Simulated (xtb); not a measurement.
# C4H10Ge (SMILES CC/C=[CH]/[GeH3]): GFN0-xTB

What is the vertical singlet–triplet gap of C4H10Ge at GFN0-xTB? 

The calculation is run with xtb 6.7.1.

8 further runs of the same task are left out: 8 set aside as unsound or not needed.

## Step 1: Starting point

C4H10Ge: 15 atoms, total charge 0, spin state singlet. SMILES: `CC/C=[CH]/[GeH3]`. The shape comes from GFN2-xTB, which is rough for such elements, and wasn't checked as a minimum. This is one conformer, not always the lowest.

Bond lengths: C1–C2 1.529 Å, C2–C3 1.495 Å, C3–C4 1.326 Å, C4–Ge5 1.937 Å, C1–H6 1.088 Å, C1–H7 1.088 Å, C1–H8 1.088 Å, C2–H9 1.092 Å, C2–H10 1.095 Å, C3–H11 1.085 Å, C4–H12 1.084 Å, Ge5–H13 1.497 Å, Ge5–H14 1.497 Å, Ge5–H15 1.493 Å. Some angles: C1–C2–C3 111.0°, C2–C3–C4 125.3°, C3–C4–Ge5 124.1°, C1–C2–H9 109.8°, C1–C2–H10 108.9°, C3–C2–H9 110.0°, C3–C2–H10 108.9°, C2–C1–H6 110.6°, C2–C1–H7 110.3°, C2–C1–H8 110.5°.

## Step 2: Energy and gradient at GFN0-xTB

The input, .CHRG:

```
0
```

The input, .UHF:

```
0
```

The input, mol.xyz:

```xyz
15
C4H10Ge
C     -0.45116    -0.16385     2.38765
C      0.69558    -0.21547     1.37801
C      0.26070     0.30157     0.04491
C      0.28980    -0.38356    -1.09038
Ge    -0.30185     0.31734    -2.79609
H     -0.80806     0.85666     2.50866
H     -1.28137    -0.77922     2.04755
H     -0.12140    -0.53111     3.35677
H      1.05726    -1.24124     1.27998
H      1.52056     0.40254     1.74616
H     -0.11719     1.31840     0.04713
H      0.66456    -1.40089    -1.07744
H      0.80537     0.33204    -3.80332
H     -1.39333    -0.52254    -3.38209
H     -0.81948     1.70934    -2.64751
```

Run with:

```sh
$ xtb mol.xyz --json --grad --gfn 0 > out.txt 2> xtb.err
```

What it wrote:

```text
* xtb version 6.7.1
[...]
          :  # basis functions                  46          :
[...]
          :  # electrons                        30          :
[...]
 Zeroth order Hamiltonian       ...        0 min,  0.001 sec ( 10.768%)
[...]
         ::                     SUMMARY                     ::
         :::::::::::::::::::::::::::::::::::::::::::::::::::::
         :: total energy             -16.096152657719 Eh    ::
         :: gradient norm              0.016262064752 Eh/a0 ::
         :: HOMO-LUMO gap              4.721949640545 eV    ::
         ::.................................................::
         :: H0 energy                -16.244950031603 Eh    ::
         :: repulsion energy           0.250588643731 Eh    ::
         :: electrostat energy        -0.097897819832 Eh    ::
         :: -> Gsolv                   0.000000000000 Eh    ::
         ::    -> Gsasa                0.000000000000 Eh    ::
         ::    -> Gshift               0.000000000000 Eh    ::
         :: dispersion energy         -0.003893450014 Eh    ::
         :: short-range corr.          0.000000000000 Eh    ::
         :: add. restraining           0.000000000000 Eh    ::
         :: total charge              -0.000000000000 e     ::
         :::::::::::::::::::::::::::::::::::::::::::::::::::::
[...]
        15        2.0000           -0.4419829             -12.0270 (HOMO)
        16                         -0.2684544              -7.3050 (LUMO)
[...]
     #   Z          covCN         q      C6AA      α(0)
     1   6 C        3.754    -0.383    32.243     8.194
     2   6 C        3.804    -0.062    24.282     7.101
     3   6 C        2.913    -0.061    31.105     9.117
     4   6 C        2.801    -0.445    43.694    10.794
     5  32 Ge       3.734     0.643   173.616    23.499
     6   1 H        0.925     0.117     1.637     2.001
     7   1 H        0.925     0.126     1.569     1.959
     8   1 H        0.925     0.111     1.684     2.029
     9   1 H        0.924     0.071     2.071     2.251
    10   1 H        0.924     0.062     2.180     2.309
    11   1 H        0.925     0.082     1.960     2.190
    12   1 H        0.925     0.154     1.362     1.825
    13   1 H        0.939    -0.139     7.132     4.175
    14   1 H        0.939    -0.139     7.119     4.171
[...]
     #   Z sym  total        # sym  WBO       # sym  WBO       # sym  WBO
 ---------------------------------------------------------------------------
     1   6 C    3.979 --     2 C    1.007     8 H    0.984     6 H    0.982
                             7 H    0.982
     2   6 C    3.990 --     3 C    1.025     1 C    1.007     9 H    0.974
                            10 H    0.964
     3   6 C    3.975 --     4 C    1.888     2 C    1.025    11 H    0.956
     4   6 C    3.964 --     3 C    1.888     5 Ge   1.012    12 H    0.941
     5  32 Ge   3.885 --     4 C    1.012    15 H    0.909    14 H    0.906
                            13 H    0.905
     6   1 H    0.980 --     1 C    0.982
     7   1 H    0.983 --     1 C    0.982
     8   1 H    0.982 --     1 C    0.984
     9   1 H    0.980 --     2 C    0.974
    10   1 H    0.985 --     2 C    0.964
[...]
          | TOTAL ENERGY              -16.096152657719 Eh   |
          | GRADIENT NORM               0.016262064752 Eh/α |
          | HOMO-LUMO GAP               4.721949640545 eV   |
           -------------------------------------------------
[...]
```

Standard error:

```text
normal termination of xtb
```

Wall time 0.047 s (1 thread of Intel Xeon Platinum 8259CL at 2.50GHz (Skylake/Cascade Lake), shared host).

## Step 3: The triplet, same level

The input, coord:

```
$coord angs
    -0.4511600    -0.1638500     2.3876500  C
     0.6955800    -0.2154700     1.3780100  C
     0.2607000     0.3015700     0.0449100  C
     0.2898000    -0.3835600    -1.0903800  C
    -0.3018500     0.3173400    -2.7960900  Ge
    -0.8080600     0.8566600     2.5086600  H
    -1.2813700    -0.7792200     2.0475500  H
    -0.1214000    -0.5311100     3.3567700  H
     1.0572600    -1.2412400     1.2799800  H
     1.5205600     0.4025400     1.7461600  H
    -0.1171900     1.3184000     0.0471300  H
     0.6645600    -1.4008900    -1.0774400  H
     0.8053700     0.3320400    -3.8033200  H
    -1.3933300    -0.5225400    -3.3820900  H
    -0.8194800     1.7093400    -2.6475100  H
$end
```

Run with:

```sh
$ xtb coord --grad --uhf 2 --gfn 0 --parallel 1 > run.log 2> xtb.err
```

What it wrote, cut to the lines that bear on the results:

```text
* xtb version 6.7.1
[...]
          :  # basis functions                  46          :
[...]
          :  # electrons                        30          :
[...]
 Zeroth order Hamiltonian       ...        0 min,  0.001 sec ( 10.774%)
[...]
         ::                     SUMMARY                     ::
         :::::::::::::::::::::::::::::::::::::::::::::::::::::
         :: total energy             -15.922647001238 Eh    ::
         :: gradient norm              0.270122344325 Eh/a0 ::
         :: HOMO-LUMO gap              2.879256450202 eV    ::
         ::.................................................::
         :: H0 energy                -16.071444375122 Eh    ::
         :: repulsion energy           0.250588643731 Eh    ::
         :: electrostat energy        -0.097897819832 Eh    ::
         :: -> Gsolv                   0.000000000000 Eh    ::
         ::    -> Gsasa                0.000000000000 Eh    ::
         ::    -> Gshift               0.000000000000 Eh    ::
         :: dispersion energy         -0.003893450014 Eh    ::
         :: short-range corr.          0.000000000000 Eh    ::
         :: add. restraining           0.000000000000 Eh    ::
         :: total charge              -0.000000000000 e     ::
         :::::::::::::::::::::::::::::::::::::::::::::::::::::
[...]
        16        1.0000           -0.2684544              -7.3050 (HOMO)
        17                         -0.1626437              -4.4258 (LUMO)
[...]
          | TOTAL ENERGY              -15.922647001238 Eh   |
          | GRADIENT NORM               0.270122344325 Eh/α |
          | HOMO-LUMO GAP               2.879256450202 eV   |
           -------------------------------------------------
[...]
```

Standard error:

```text
normal termination of xtb
```

It took 0.047 s on 1 thread of Intel Xeon Platinum 8259CL at 2.50GHz (Skylake/Cascade Lake), shared host.

## Step 4: Results

Level: GFN0-xTB.

```
                                        quantity          value
                           singlet: total energy   -16.09615 Eh
                          singlet: dipole moment         1.85 D
                            singlet: HOMO energy      -12.03 eV
                            singlet: LUMO energy       -7.30 eV
                          singlet: HOMO–LUMO gap        4.72 eV
                      singlet: dispersion energy  -10.22 kJ/mol
               singlet: largest force on an atom     0.529 eV/Å
         singlet: mean polarisability (D4 model)     85.8 bohr³
                           triplet: total energy   -15.92265 Eh
                          triplet: dipole moment         2.02 D
            triplet: HOMO energy (partly filled)       -7.30 eV
                            triplet: LUMO energy       -4.43 eV
                      triplet: dispersion energy  -10.22 kJ/mol
               triplet: largest force on an atom     9.810 eV/Å
         triplet: mean polarisability (D4 model)     85.8 bohr³
vertical energy of the triplet above the singlet       4.721 eV
```

The method runs without spin polarisation, so open shells lack the exchange term that lowers high spin: such gaps come out too high and can have the wrong sign. The largest force (singlet) is 0.53 eV/Å: the shape isn't a stationary point for this species at this level. At this shape the triplet lies 4.72 eV (109 kcal/mol) above the singlet.
